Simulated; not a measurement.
# CO on a two-dimensional sheet of WS₂ of the 1H type: a line through a two-coordinate scan

Aim: follow the energy of CO on a two-dimensional sheet of WS₂ of the 1H type (12 atoms of substrate and one adsorbate in a 2 × 2 cell) along one coordinate, distance C13-O14, with the other held at height of the CO axis above the plane of S5 = 2.08 Å.

Method: DFT PBE+D3(BJ), scalar-relativistic, plane waves, PAW.

10 further runs of the same task are left out: 1 that didn't finish, 9 set aside as unsound or not needed.

**1. The starting structure**

The structure is monoclinic, space group Cm (No. 8). The conventional cell has a = 10.945 Å, b = 6.319 Å, c = 21.152 Å, α = 90.00°, β = 90.00°, γ = 90.00°. W (site symmetry 1) has 6 S at 2.41 Å as nearest neighbours. W (site symmetry m) is surrounded by 6 S at 2.41 Å. S (site symmetry m) has 3 W at 2.41 Å as nearest neighbours. Around S (site symmetry 1) lie 3 W at 2.41 Å. S (site symmetry m) is surrounded by 1 C at 2.14 Å and 1 O at 2.14 Å and 3 W at 2.41 Å. Only part of the 11 independent sites is listed.

As a file:

```
W S C O
1.0
     6.31897    0.00000    0.00000
    -3.15948    5.47238    0.00000
     0.00000    0.00000   21.15178
W S C O
4 8 1 1
Direct
  0.00000 0.00000 0.26361
  0.00000 0.50000 0.26361
  0.50000 0.00000 0.26361
  0.50000 0.50000 0.26361
  0.16667 0.33333 0.33812
  0.16667 0.83333 0.33812
  0.66667 0.33333 0.33812
  0.66667 0.83333 0.33812
  0.16667 0.33333 0.18911
  0.16667 0.83333 0.18911
  0.66667 0.33333 0.18911
  0.66667 0.83333 0.18911
  0.61916 0.88084 0.43645
  0.71418 0.78582 0.43645
```

This is the geometry of the first run shown, built on a cell relaxed beforehand with the same method.

**2. What is varied**

Atoms count from 1 in the order of the input.

CO lies flat over one site of a rigid substrate while its bond length and height are varied.

- distance C13-O14: 8 values from 1.040 to 3.040 Å
- height of the CO axis above the plane of S5: 8 values from 0.80 to 3.60 Å

Nothing else is relaxed. Points are written as (first, second).

**3. The run at (1.040 Å, 2.08 Å)**

A dipole layer in the vacuum cancels the field that periodic copies would set up if the slab's two faces differ.

The input, input.yaml:

```yaml
crystal:
  lattice:
    - [6.3189654414, 1.0e-10, 0.0]
    - [-3.1594827207, 5.4723845979, 0.0]
    - [0.0, 0.0, 21.1517812583]
  atoms:
    - { symbol: W, position: [0.0, 0.0, 0.2636132892] }
    - { symbol: W, position: [0.0, 0.5, 0.2636132892] }
    - { symbol: W, position: [0.5, 0.0, 0.2636132892] }
    - { symbol: W, position: [0.5, 0.5, 0.2636132892] }
    - { symbol: S, position: [0.1666666667, 0.3333333333, 0.3381172097] }
    - { symbol: S, position: [0.1666666667, 0.8333333333, 0.3381172097] }
    - { symbol: S, position: [0.6666666667, 0.3333333333, 0.3381172097] }
    - { symbol: S, position: [0.6666666667, 0.8333333333, 0.3381172097] }
    - { symbol: S, position: [0.1666666667, 0.3333333333, 0.1891093687] }
    - { symbol: S, position: [0.1666666667, 0.8333333333, 0.1891093687] }
    - { symbol: S, position: [0.6666666667, 0.3333333333, 0.1891093687] }
    - { symbol: S, position: [0.6666666667, 0.8333333333, 0.1891093687] }
    - { symbol: C, position: [0.6191553861, 0.8808446139, 0.4364540814] }
    - { symbol: O, position: [0.7141779472, 0.7858220528, 0.4364540814] }
basis:
  ecutwfc: 420
kpoints:
  mp_grid: { grid: [6, 6, 1] }
hamiltonian:
  xc: pbe
  dispersion: d3bj
scf:
  occupations: { method: gaussian, width: 0.05 }
output:
  forces: true
  eigenvalues: true
  write_density: true
  write_potential: true
  elf: true
  volumetric_format: npy
efield:
  axis: 3
  dipole_correction: true
  ramp_width: 0.04
```

Started as:

```
dft run input.yaml --threads 2 --pin off --max-ram 6144MiB --backend cpu --events-out ev --progress --plain --runs-dir out
```

What it wrote:

```text
Warning: RAYON_NUM_THREADS=2 ignored (pool sized by the plan → 2); use --threads N
Engine: dft, x86_64-unknown-linux-gnu
Pseudopotentials: kind: paw
Pseudopotential: W, paw, valence charge 14, recommended cutoff 420 eV (normal), W.paw
Pseudopotential: S, paw, valence charge 6, recommended cutoff 420 eV (normal), S.paw
Pseudopotential: C, paw, valence charge 4, recommended cutoff 420 eV (normal), C.paw
Pseudopotential: O, paw, valence charge 6, recommended cutoff 420 eV (normal), O.paw
Functional definition: PBE
  parameter kappa = 0.804
  parameter beta = 0.06672455060314922
  exchange = pbe_x(kappa = kappa, mu = beta*pi^2/3)
  correlation = pbe_c(beta = beta)
Crystal: 14 atoms, lattice volume = 731.425 Å³
Basis set: ecut = 420 eV, 14291 PW (Γ), exchange–correlation on 90×90×288 points (8 copies of the dense FFT grid, shifted against one another)
Bands: 71, of which v1, the nominal top of the filled ones, is band 57 counted from 1 (56 counted from 0)
Symmetry: 2 space group operations
Space group: Cm (ITA 8), of the structure as read, at distance tolerance 9.0e-5 Å
k-points: 13 of 36 (time reversal used)
Non-local potential: W, projectors of the file, l = 0: 3, l = 1: 2, l = 2: 2, l = 3: 1
Non-local potential: S, projectors of the file, l = 0: 2, l = 1: 2, l = 2: 2
Non-local potential: C, projectors of the file, l = 0: 2, l = 1: 2, l = 2: 1
Non-local potential: O, projectors of the file, l = 0: 2, l = 1: 2, l = 2: 1
PAW form: soft (Blöchl's): semilocal exchange-correlation on the pseudo side does not see the compensation charge
PAW one-centre angular grid: W, 590 points (default); XC on 64 Gauss nodes
PAW one-centre angular grid: S, 110 points (default); XC on 64 Gauss nodes
PAW one-centre angular grid: C, 110 points (default); XC on 64 Gauss nodes
PAW one-centre angular grid: O, 110 points (default); XC on 64 Gauss nodes
Initial density: superposition of atomic densities (neutral atoms: chi_scale 0, normalization atom), corrected by the library's trained network
Initial wavefunctions: pseudopotential atomic-orbital guess
Functional: x = pbe(κ = 0.804, μ = 0.2195149727645171), c = pbe(β = 0.06672455060314922)
SCF iter   1: F=—  HF=-49583.116648 eV  |F-HF|=—  |Δ(HF+E_count)|=         —  Δρ=5.14e-3  dr2=3.80e-1  ethr=1.77e-3  p=-0.068 e·Å  D=-1.67e-2 V/Å  ΔV_dip=0.35 eV  dr2_dipole=2.87e-2  V_vac-E_F(+/−)=5.22/4.86 eV  ⟨swp⟩=9.5  Hψ=4435  notcnv=0
efield: sawtooth ramp at fractional position 0.7928 (placed from the atoms, in the widest stretch of the axis that holds none; the zero of the levels goes with the place), width 0.0400; the density the first Hamiltonian is built on has a dipole p = -0.068 e·Å; the dipole correction subtracts the counter field D = -1.67e-2 V/Å, which shifts the + side's vacuum level by +0.35 eV against the − side's; the planar-averaged density in the ramp window peaks in size at 3.6e-5 e/Å³
preconditioner: auto → Resta (q_TF=auto, 2.001 Å⁻¹)  ε∞=3.0  [insulator: Δε(μ)=1.490 eV  Ē_g=8.585 eV  σ=0.050 eV  W_gap=1.00  n_scr=84 (ndim 8)  ℏωp=12.3 eV  f_vac=0.647  D(μ)=0.00/eV (n_scr^D=0)  ε∞_Penn≈3.0  vacuum switching on, ρ_ref=5.3e-3 e/Å³]
SCF iter   2: F=—  HF=-49583.077518 eV  |F-HF|=—  |Δ(HF+E_count)|=   3.91e-2  Δρ=3.17e-3  dr2=1.22e-1  ethr=3.33e-4  p=0.032 e·Å  D=7.94e-3 V/Å  ΔV_dip=-0.17 eV  dr2_dipole=2.15e-3  V_vac-E_F(+/−)=4.60/4.77 eV  ⟨swp⟩=3.4  Hψ=1744  notcnv=0  defer=102
SCF iter   3: F=—  HF=-49583.070257 eV  |F-HF|=—  |Δ(HF+E_count)|=   7.26e-3  Δρ=1.52e-3  dr2=2.99e-2  ethr=1.07e-4  p=0.019 e·Å  D=4.77e-3 V/Å  ΔV_dip=-0.10 eV  dr2_dipole=5.28e-3  V_vac-E_F(+/−)=4.60/4.70 eV  ⟨swp⟩=2.2  Hψ=1396  notcnv=0  defer=96
SCF iter   4: F=—  HF=-49583.072287 eV  |F-HF|=—  |Δ(HF+E_count)|=   2.03e-3  Δρ=9.36e-4  dr2=1.31e-2  ethr=2.62e-5  p=0.052 e·Å  D=1.29e-2 V/Å  ΔV_dip=-0.27 eV  dr2_dipole=1.29e-4  V_vac-E_F(+/−)=4.45/4.72 eV  ⟨swp⟩=2.0  Hψ=1138  notcnv=0  defer=96
SCF iter   5: F=—  HF=-49583.071776 eV  |F-HF|=—  |Δ(HF+E_count)|=   5.11e-4  Δρ=3.04e-4  dr2=9.07e-4  ethr=1.15e-5  p=0.058 e·Å  D=1.42e-2 V/Å  ΔV_dip=-0.30 eV  dr2_dipole=1.10e-4  V_vac-E_F(+/−)=4.36/4.66 eV  ⟨swp⟩=2.0  Hψ=1219  notcnv=0  defer=96
SCF iter   6: F=—  HF=-49583.071842 eV  |F-HF|=—  |Δ(HF+E_count)|=   6.60e-5  Δρ=1.00e-4  dr2=1.37e-4  ethr=7.95e-7  p=0.064 e·Å  D=1.59e-2 V/Å  ΔV_dip=-0.34 eV  dr2_dipole=4.16e-8  V_vac-E_F(+/−)=4.31/4.65 eV  ⟨swp⟩=2.0  Hψ=1365  notcnv=0  defer=96
SCF iter   7: F=—  HF=-49583.071848 eV  |F-HF|=—  |Δ(HF+E_count)|=   6.47e-6  Δρ=6.46e-5  dr2=7.25e-5  ethr=1.20e-7  p=0.065 e·Å  D=1.61e-2 V/Å  ΔV_dip=-0.34 eV  dr2_dipole=3.90e-6  V_vac-E_F(+/−)=4.30/4.64 eV  ⟨swp⟩=2.0  Hψ=1360  notcnv=0  defer=96
SCF iter   8: F=—  HF=-49583.071717 eV  |F-HF|=—  |Δ(HF+E_count)|=   1.31e-4  Δρ=2.67e-5  dr2=1.16e-5  ethr=6.36e-8  p=0.066 e·Å  D=1.63e-2 V/Å  ΔV_dip=-0.35 eV  dr2_dipole=1.45e-7  V_vac-E_F(+/−)=4.29/4.64 eV  ⟨swp⟩=2.0  Hψ=1316  notcnv=0  defer=96
SCF iter   9: F=—  HF=-49583.071717 eV  |F-HF|=—  |Δ(HF+E_count)|=   3.36e-8  Δρ=1.06e-5  dr2=7.98e-7  ethr=1.02e-8  p=0.066 e·Å  D=1.63e-2 V/Å  ΔV_dip=-0.35 eV  dr2_dipole=1.57e-8  V_vac-E_F(+/−)=4.29/4.64 eV  ⟨swp⟩=2.0  Hψ=1230  notcnv=0  defer=96
SCF iter  10: F=—  HF=-49583.071717 eV  |F-HF|=—  |Δ(HF+E_count)|=   1.09e-7  Δρ=4.53e-6  dr2=1.37e-7  ethr=7.00e-10  p=0.066 e·Å  D=1.63e-2 V/Å  ΔV_dip=-0.35 eV  dr2_dipole=3.10e-12  V_vac-E_F(+/−)=4.29/4.64 eV  ⟨swp⟩=2.1  Hψ=1361  notcnv=0  defer=96
SCF iter  11: F=-49583.071717 eV  HF=-49583.071717 eV  |F-HF|=2.84e-8  |Δ(HF+E_count)|=   6.04e-8  Δρ=1.24e-6  dr2=1.27e-8  ethr=8.77e-11  p=0.066 e·Å  D=1.63e-2 V/Å  ΔV_dip=-0.35 eV  dr2_dipole=1.84e-10  V_vac-E_F(+/−)=4.29/4.64 eV  ⟨swp⟩=22.1  Hψ=8438  notcnv=0
SCF 1 converged in 11 iterations: F = -49583.071717 eV  dr2 = 1.27e-8
WARN: The output density's exchange-correlation potential varies sharply where the density is thin. Do not read a vacuum level from v_tot or v_xc, or from such a field of the output density. On a cell that repeats whose density bears no net charge and no dipole along the vacuum's axis use v_es (v_loc + v_h of the components); under efield.dipole_correction with no amplitude use v_es + v_field, which holds any external_charges[].barrier, or the levels of the report's work_function block, which leave it out; under a non-zero efield.amplitude the vacuum is tilted and has no level; on a cell that repeats and bears such a dipole with no correction it is tilted too, and efield.dipole_correction with no amplitude gives each side of its ramp a level where efield: is served; in a cell that repeats whose density bears a net charge (total_charge, or a fill off its count) it is curved and has none; of a slab under crystal.periodic whose density bears no net charge use v_es, which has a level on each side, short of where the two are joined; of another it falls or rises all the way out and has none; of a slab beside external_charges read slab_vacuum_level instead, which it has where they leave it neutral. The grid or the basis barely resolves most such structure, and the values can differ between equally converged runs; as a rule a tighter scf.convergence.dr2_threshold does not remove it. Where the density itself ripples (under the LDA too) a higher basis.ecutwfc lessens it. The files hold the spikes' plane waves up to the density's cutoff. Files: v_tot_of_output_density and the like, and their columns of v_z.tsv (output.write_potential); v_xc_of_output_density and the like, and their columns of v_comp_z.tsv (output.write_potential_components). Measured: with its Gaussian average of σ = 0.25 Å subtracted twice, the exchange-correlation potential is over 0.1 eV at 6 of the grid points where the equally averaged density (valence and model cores) is under 1e-3 e/Å³, and 0.133 eV at the most among them, at an averaged density of 3.0e-7 e/Å³. The input density's (outcome.potential() and, of a run that writes arrays, v_tot and v_xc) is over 0.1 eV, so measured, at 2 points of its own thin density, 0.104 eV at the most. See output.write_potential in the manual, Limitations
SCF converged after 11 iterations
Free energy (F): -49583.071717 eV
Harris-Foulkes:  -49583.071717 eV  (|F-HF|=2.84e-8)
Internal energy: -49583.071717 eV  (E = F + TS)
E sigma→0 (E₀):  -49583.071717 eV
Fermi energy:    0.667352 eV
Dipole field:    D = 0.016344 V/Å  (p = 0.066066 e·Å, saw-weighted, corrected)
Work function:   Φ+ = 4.2909 eV   Φ− = 4.6366 eV
Levels:          The Fermi level and band energies are counted from a zero that moves with the ramp; work functions are not
--- Per-component energies (eV) ---
  E_band       = -2050.908919
  E_kinetic    = 2933.539329
  E_local      = -73986.673718  (includes V_loc(G=0)·N_el)
  E_nonlocal   = 311.904029
  E_hartree    = 35542.863825
  E_xc         = -1969.243272
  E_vxc        = -1811.766670  (∫ρ·V_xc dr)
  E_paw        = -39311.761766  (= ΣΔE_a)
  E_vpaw       = -584.967053  (= ΣTr[D̂ρ^β])
  E_aug_tail   = 0.002324  (compensation charges beyond the density's cutoff)
  E_efield     = 0.000540  (sawtooth field / dipole correction)
  E_vefield    = 1.341341  (∫n·V_field dr)
  E_ewald      = 26900.300264
  E_disp       = -4.003272  (pairwise vdW)
  E_smearing   = -0.000000  (= −TS)
  E_closure    = -0.000000  (closes the sum)
  Σ components = -49583.071717   (vs F -49583.071717, Δ=0.00e0)
--- Forces (eV/Å), atoms counted from 1 ---
  atom   1  W     -0.16758063    -0.04043078    -0.13307333
  atom   2  W     -0.01903338     0.01098893    -0.04684513
  atom   3  W      0.14501628    -0.08372519    -0.25723766
  atom   4  W     -0.04877624     0.16534448    -0.13307333
  atom   5  S     -0.03462249     0.01998930     0.06828268
  atom   6  S      0.05339595    -0.03898510     0.06720535
  atom   7  S      0.06046006    -0.02674970     0.06720535
  atom   8  S     -0.73602498     0.42494422    -6.66570479
  atom   9  S      0.03588285    -0.02071697     0.02029970
  atom  10  S     -0.00614955     0.03149963     0.01323756
  atom  11  S     -0.03035425    -0.01042415     0.01323756
  atom  12  S     -0.00212915     0.00122927    -0.13897611
  atom  13  C    -14.30039426     8.25633648     2.01735630
  atom  14  O     15.05034825    -8.68932262     5.10809762
  max |Σ_I F_I| component: 3.85e-5 eV/Å
--- Band table (eV; the first three rows and the last of 13) ---
  k-point 0: bands = ["-74.3323", "-74.3180", "-74.3147", "-74.2807", "-38.8138", "-38.8015", "-38.7810", "-38.6324", "-38.5742", "-38.5699", "-38.5394", "-38.5335", "-38.5249", "-38.5210", "-38.4397", "-38.4323", "-26.0530", "-15.2983", "-13.7835", "-13.3033", "-13.0627", "-13.0511", "-12.8827", "-12.8376", "-12.8257", "-9.4334", "-8.9462", "-8.1652", "-6.9811", "-6.9422", "-6.9160", "-6.6464", "-5.7380", "-5.6152", "-5.5799", "-4.9597", "-4.8678", "-4.7107", "-4.0957", "-3.8200", "-3.8172", "-3.7788", "-3.2224", "-3.2217", "-2.6239", "-2.6229", "-2.6016", "-1.9922", "-1.9882", "-1.8215", "-1.6610", "-1.6463", "-1.6359", "-1.3663", "-1.3626", "-1.0684", "-0.1178", "2.2351", "2.4744", "2.5462", "2.5501", "2.5568", "2.5953", "2.6421", "2.8627", "2.8713", "2.9560", "3.2848", "3.5370", "3.6808", "3.6971"]
  k-point 1: bands = ["-74.3314", "-74.3181", "-74.3153", "-74.2809", "-38.7995", "-38.7833", "-38.7642", "-38.6282", "-38.5768", "-38.5703", "-38.5434", "-38.5401", "-38.5385", "-38.5204", "-38.4626", "-38.4390", "-26.0530", "-15.1834", "-13.7588", "-13.3668", "-13.1647", "-13.0688", "-12.9256", "-12.8517", "-12.8281", "-9.4284", "-8.9318", "-8.1503", "-6.8250", "-6.7820", "-6.7253", "-6.5137", "-5.7260", "-5.6263", "-5.4600", "-4.9318", "-4.8334", "-4.6858", "-4.1187", "-3.8420", "-3.8027", "-3.7107", "-3.5249", "-3.1084", "-2.8420", "-2.5823", "-2.5726", "-2.3152", "-2.2875", "-2.1725", "-2.0475", "-1.7287", "-1.6290", "-1.3719", "-1.1204", "-1.0042", "-0.2213", "2.1343", "2.3608", "2.4088", "2.4306", "2.4545", "2.4919", "2.6254", "2.7022", "2.8937", "2.9098", "3.2745", "3.4926", "3.6358", "3.7998"]
  k-point 2: bands = ["-74.3291", "-74.3190", "-74.3164", "-74.2813", "-38.7684", "-38.7425", "-38.7089", "-38.6168", "-38.5860", "-38.5764", "-38.5716", "-38.5703", "-38.5427", "-38.5271", "-38.5085", "-38.4525", "-26.0530", "-14.8581", "-13.8674", "-13.5543", "-13.2476", "-13.0865", "-13.0521", "-12.8582", "-12.8163", "-9.4194", "-8.9035", "-8.1276", "-6.4571", "-6.4057", "-6.2620", "-6.1262", "-5.7364", "-5.6901", "-5.0707", "-4.9239", "-4.7373", "-4.6203", "-4.2583", "-4.1611", "-3.8973", "-3.8522", "-3.4784", "-3.3505", "-3.2223", "-3.1153", "-2.7944", "-2.6003", "-2.4600", "-2.4301", "-2.0964", "-1.9743", "-1.6804", "-1.3491", "-1.0260", "-0.9970", "-0.5750", "1.8722", "2.0131", "2.1522", "2.1978", "2.2495", "2.3090", "2.4379", "2.8357", "2.9215", "3.0347", "3.1267", "3.2323", "3.2861", "3.7705"]
  k-point 12: bands = ["-74.3255", "-74.3240", "-74.3147", "-74.2815", "-38.7349", "-38.7335", "-38.6311", "-38.6284", "-38.6071", "-38.6037", "-38.5915", "-38.5738", "-38.5633", "-38.5414", "-38.4834", "-38.4822", "-26.0530", "-14.4461", "-14.2940", "-13.5252", "-13.2604", "-13.1556", "-13.0858", "-12.8663", "-12.8007", "-9.4078", "-8.8851", "-8.1318", "-6.1668", "-6.1413", "-5.9701", "-5.8440", "-5.7222", "-5.7168", "-4.9139", "-4.8795", "-4.7862", "-4.5598", "-4.4112", "-4.2015", "-4.1747", "-3.9988", "-3.7991", "-3.7590", "-3.2872", "-3.0919", "-3.0644", "-2.3876", "-2.3677", "-2.3550", "-2.2946", "-2.1187", "-1.5703", "-1.3204", "-1.0393", "-1.0146", "-1.0101", "1.7788", "1.9338", "1.9940", "2.1315", "2.1764", "2.1823", "2.7315", "2.7385", "2.8448", "2.8993", "2.9991", "3.0346", "3.6497", "3.7415"]
```

It took 39 s on 2 threads of Intel Xeon Platinum 8259CL at 2.50GHz (Skylake/Cascade Lake), shared host; peak memory 1.3 GiB.

This gives gap on the mesh 1.57 eV; ionisation potential 5.08 eV (top face), 5.42 eV (bottom face); electron affinity 3.50 eV (top face), 3.85 eV (bottom face); dipole along +c 0.066 e·Å per cell.

The maps below are laid out on this run's own conventional cell (a, b, c = 10.945, 6.319, 21.152 Å).

Density in a lattice plane of the grid's cell (edges 10.94 and 21.15 Å, at 0.250 of the third edge), which holds W and S and C and O.

Values in e/Å³, 12 rows by 6 columns:
```
0.00 0.00 0.00 0.00 0.00 0.00
0.00 0.00 0.00 0.00 0.00 0.00
0.00 0.00 0.00 0.00 0.00 0.00
0.00 0.00 0.00 0.00 0.00 0.00
0.00 0.00 0.00 0.00 0.00 0.00
0.00 0.00 0.04 0.03 0.00 0.00
0.02 0.01 1.20 2.21 0.01 0.02
0.60 0.17 0.74 0.62 0.17 0.74
0.27 0.86 0.92 0.27 0.85 0.92
0.40 0.09 0.44 0.40 0.09 0.45
0.00 0.00 0.00 0.00 0.00 0.00
0.00 0.00 0.00 0.00 0.00 0.00
```
Columns run along the first of these edges and rows up along the second, over one cell in 6 and 12 even steps from the bottom left corner. Atoms in the plane (fractional): W at (0.75, 0.26), W at (0.25, 0.26), S at (0.92, 0.34), S at (0.42, 0.34), S at (0.92, 0.19), S at (0.42, 0.19), C at (0.37, 0.44), O at (0.46, 0.44).

ELF in the same plane.

Values, 12 rows by 6 columns:
```
0.00 0.00 0.00 0.00 0.00 0.00
0.00 0.00 0.00 0.00 0.00 0.00
0.00 0.00 0.00 0.00 0.00 0.00
0.00 0.00 0.00 0.00 0.00 0.00
0.00 0.00 0.00 0.00 0.00 0.00
0.00 0.04 0.69 0.35 0.00 0.00
0.29 0.01 0.92 0.89 0.01 0.27
0.76 0.17 0.82 0.78 0.17 0.84
0.36 0.32 0.29 0.36 0.32 0.29
0.79 0.08 0.80 0.79 0.08 0.81
0.05 0.00 0.05 0.06 0.00 0.05
0.00 0.00 0.00 0.00 0.00 0.00
```
Columns run along the first of these edges and rows up along the second, over one cell in 6 and 12 even steps from the bottom left corner. Atoms in the plane (fractional): W at (0.75, 0.26), W at (0.25, 0.26), S at (0.92, 0.34), S at (0.42, 0.34), S at (0.92, 0.19), S at (0.42, 0.19), C at (0.37, 0.44), O at (0.46, 0.44).

Both are smooth fields of the valence electrons: close to the nuclei they are not physical.

Maxima of ELF outside the ion cores: 1.00 beside C, off the lines to its neighbours, 0.9 Å from C; 0.95 beside S, off the lines to its neighbours, 0.8 Å from S; 0.92 beside O, off the lines to its neighbours, 0.6 Å from O.

**4. Point (1.140 Å, 2.08 Å)**

Changes to input.yaml since step 3:

```diff
@@ -18,4 +18,4 @@
     - { symbol: S, position: [0.6666666667, 0.8333333333, 0.1891093687] }
-    - { symbol: C, position: [0.6191553861, 0.8808446139, 0.4364540814] }
-    - { symbol: O, position: [0.7141779472, 0.7858220528, 0.4364540814] }
+    - { symbol: C, position: [0.6145869937, 0.8854130063, 0.4364540814] }
+    - { symbol: O, position: [0.7187463396, 0.7812536604, 0.4364540814] }
 basis:
@@ -32,6 +32,2 @@
   eigenvalues: true
-  write_density: true
-  write_potential: true
-  elf: true
-  volumetric_format: npy
 efield:
```

Started as:

```
dft run input.yaml --threads 2 --pin off --max-ram 6144MiB --backend cpu --events-out ev --progress --plain --runs-dir out
```

What it wrote (excerpt; [...] marks lines left out):

```text
Warning: RAYON_NUM_THREADS=2 ignored (pool sized by the plan → 2); use --threads N
[...]
[... 6 set-up lines as earlier in the session ...]
[...]
Crystal: 14 atoms, lattice volume = 731.425 Å³
Basis set: ecut = 420 eV, 14291 PW (Γ), exchange–correlation on 90×90×288 points (8 copies of the dense FFT grid, shifted against one another)
Bands: 71, of which v1, the nominal top of the filled ones, is band 57 counted from 1 (56 counted from 0)
[... 2 set-up lines as earlier in the session ...]
[...]
SCF converged after 11 iterations
Free energy (F): -49583.907569 eV
[...]
E sigma→0 (E₀):  -49583.907569 eV
Fermi energy:    0.553419 eV
Dipole field:    D = 0.006581 V/Å  (p = 0.026600 e·Å, saw-weighted, corrected)
Work function:   Φ+ = 4.5340 eV   Φ− = 4.6732 eV
Levels:          The Fermi level and band energies are counted from a zero that moves with the ramp; work functions are not
[...]
--- Forces (eV/Å), atoms counted from 1 ---
  atom   1  W     -0.18324588    -0.00349354    -0.08537467
  atom   2  W     -0.02038599     0.01176986    -0.04198753
  atom   3  W      0.12175214    -0.07029363    -0.34111405
  atom   4  W     -0.08859744     0.16044236    -0.08537467
  atom   5  S     -0.03039055     0.01754599     0.06160059
  atom   6  S      0.06657368    -0.04044129     0.06976979
  atom   7  S      0.06831002    -0.03743386     0.06976979
  atom   8  S     -0.91143809     0.52621902    -5.90713602
[...]
--- Band table (eV; the first three rows and the last of 13) ---
[...]
```

Wall time 35 s (2 threads of Intel Xeon Platinum 8259CL at 2.50GHz (Skylake/Cascade Lake), shared host); peak memory 1.3 GiB.

This gives gap on the mesh 1.46 eV; ionisation potential 5.26 eV (top face), 5.40 eV (bottom face); electron affinity 3.80 eV (top face), 3.94 eV (bottom face); dipole along +c 0.027 e·Å per cell.

(Part 1 of 2 ends here.)
